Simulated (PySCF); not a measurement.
**doublet [CH2Br2]+ at 4 levels**

Aim: a comparison of 4 runs (UHF/STO-3G, UHF/3-21G, UB3LYP/6-31G*, USCS-MP2/def2-SVPD) of doublet [CH2Br2]+. 

Program for the calculation: PySCF 2.14.0.

1 further run of the same task is left out (set aside as unsound or not needed).

## 1. The structure to begin with

The species is [CH2Br2]+ (5 atoms), meant as a doublet with charge +1. As SMILES of the parent species, `BrCBr`. The coordinates come from a PBE0-D4/def2-TZVP relaxation. That shape belongs to the parent species and isn't relaxed for this state.

Bond lengths: Br1–C2 1.922 Å, C2–Br3 1.922 Å, C2–H4 1.084 Å, C2–H5 1.084 Å. Angles: Br1–C2–Br3 113.8°, Br1–C2–H4 107.8°, Br1–C2–H5 107.8°, Br3–C2–H4 107.8°, Br3–C2–H5 107.8°, H4–C2–H5 112.1°.

## 2. The energy at UHF/STO-3G (run 1)

File run.py:

```python
from pyscf import gto, scf

molecule = gto.Mole()
molecule.atom = '''
Br      -0.582370      -0.873340       1.500320
C       -0.105050       0.124070      -0.071970
Br       1.613500      -0.344140      -0.794330
H       -0.075830       1.173320       0.198040
H       -0.850250      -0.079900      -0.832070
'''
molecule.charge = 1
molecule.verbose = 4
molecule.basis = 'sto-3g'
molecule.spin = 1
molecule.max_memory = 1860
molecule.build()

myscf = scf.UHF(molecule)
myscf.conv_tol = 1e-10
myscf.kernel()
if not myscf.converged:
    myscf = myscf.newton().run(myscf.mo_coeff, myscf.mo_occ)

e_tot = myscf.e_tot
print(f'total energy: {e_tot:.8f} hartree')
```

The run is started by

```bash
$ OMP_NUM_THREADS=1 python run.py
```

The log of the run:

```text
PySCF version 2.14.0

[INPUT] num. atoms = 5
[INPUT] num. electrons = 77
[INPUT] charge = 1
[INPUT] spin (= nelec alpha-beta = 2S) = 1
[INPUT] symmetry False subgroup None
[INPUT] Mole.unit = angstrom
[INPUT] Symbol           X                Y                Z      unit          X                Y                Z       unit  Magmom
[INPUT]  1 Br    -0.582370000000  -0.873340000000   1.500320000000 AA   -1.100519803163  -1.650373413628   2.835193899207 Bohr   0.0
[INPUT]  2 C     -0.105050000000   0.124070000000  -0.071970000000 AA   -0.198515729386   0.234458320275  -0.136003589185 Bohr   0.0
[INPUT]  3 Br     1.613500000000  -0.344140000000  -0.794330000000 AA    3.049073101986  -0.650330348508  -1.501066152526 Bohr   0.0
[INPUT]  4 H     -0.075830000000   1.173320000000   0.198040000000 AA   -0.143297932026   2.217253456475   0.374241361709 Bohr   0.0
[INPUT]  5 H     -0.850250000000  -0.079900000000  -0.832070000000 AA   -1.606739637411  -0.150989117353  -1.572384416467 Bohr   0.0

[... 84 lines left out ...]
converged SCF energy = -5127.58233917951  <S^2> = 0.7530527  2S+1 = 2.0030504
total energy: -5127.58233918 hartree
```

It took 0.88 s on 1 thread of Arm Neoverse V1, shared host; peak memory 0.1 GiB.

## 3. The energy at UHF/3-21G (run 2)

File run.py:

```python
from pyscf import gto, scf

mol = gto.Mole()
mol.atom = '''
Br  -0.582370  -0.873340   1.500320
C   -0.105050   0.124070  -0.071970
Br   1.613500  -0.344140  -0.794330
H   -0.075830   1.173320   0.198040
H   -0.850250  -0.079900  -0.832070
'''
mol.spin = 1
mol.max_memory = 1860
mol.charge = 1
mol.verbose = 3
mol.basis = '3-21g'
mol.build()

calc0 = scf.UHF(mol)
calc0.conv_tol = 1e-10
calc0.kernel()
if not calc0.converged:
    calc0 = calc0.newton().run(calc0.mo_coeff, calc0.mo_occ)

e_tot = calc0.e_tot
print('Final energy', e_tot)
```

The run is started by

```bash
$ OMP_NUM_THREADS=1 python run.py
```

The log of the run:

```text
converged SCF energy = -5158.51202112702  <S^2> = 0.75551172  2S+1 = 2.0055041
Final energy -5158.512021127021
```

Wall time 1.1 s (1 thread of Arm Neoverse V1, shared host); peak memory 0.11 GiB.

Run 3 isn't shown in full; the table further down has it.

## 4. The energy at USCS-MP2/def2-SVPD (run 4)

File input.py:

```python
from pyscf import gto, mp

molecule = gto.M(
    atom='''
Br    -1.100520    -1.650373     2.835194
C     -0.198516     0.234458    -0.136004
Br     3.049073    -0.650330    -1.501066
H     -0.143298     2.217253     0.374241
H     -1.606740    -0.150989    -1.572384
''',
    verbose=3,
    basis='def2-svpd',
    charge=1,
    max_memory=1860,
    spin=1,
    unit='bohr',
)

mf = molecule.UHF()
mf.conv_tol = 1e-10
mf.kernel()
if not mf.converged:
    mf = mf.newton().run(mf.mo_coeff, mf.mo_occ)

pt = mp.MP2(mf, frozen=19).run()
e_tot = mf.e_tot + 1.2 * pt.e_corr_os + pt.e_corr_ss / 3
print('Final energy', e_tot)
```

The run is started by

```bash
$ OMP_NUM_THREADS=1 python input.py
```

The log of the run:

```text
converged SCF energy = -5182.8058081457  <S^2> = 0.7627483  2S+1 = 2.0127079
E(UMP2) = -5183.43297742479  E_corr = -0.627169279088048
E(SCS-UMP2) = -5183.39232633367  E_corr = -0.586518187970944
Final energy -5183.392326333671
```

Wall time 11 s (1 thread of Arm Neoverse V1, shared host); peak memory 0.43 GiB.

## 5. Overview of the runs

```csv
run,level,integration grid,frozen core orbitals,energy (Eh),HOMO energy (eV),LUMO energy (eV),⟨S²⟩,wall time
1,UHF/STO-3G,–,–,-5127.582339,-13.25,-8.47,0.753,0.88 s
2,UHF/3-21G,–,–,-5158.512021,-14.92,-10.17,0.756,1.1 s
3,UB3LYP/6-31G* (spherical functions),5,–,-5186.668743,-14.07,-12.81,0.751,31 s
4,USCS-MP2/def2-SVPD,–,19,-5183.392326,-14.99,-10.15,0.763,11 s
```

## 6. Summary of results

| quantity | value |
| --- | --- |
| run 4: total energy | -5183.39233 Eh |
| run 4: HOMO energy (Hartree–Fock orbitals) (highest over α and β) | -14.99 eV |
| run 4: LUMO energy (Hartree–Fock orbitals) (lowest over α and β) | -10.15 eV |
| run 4: correlation energy (19 core orbitals frozen) | -586.5 mEh |
| run 4: ⟨S²⟩ of the reference determinant | 0.763 |

**Reading.** In run 1 the basis is minimal, so the values are rough. All runs together took 44 s, the longest 31 s.
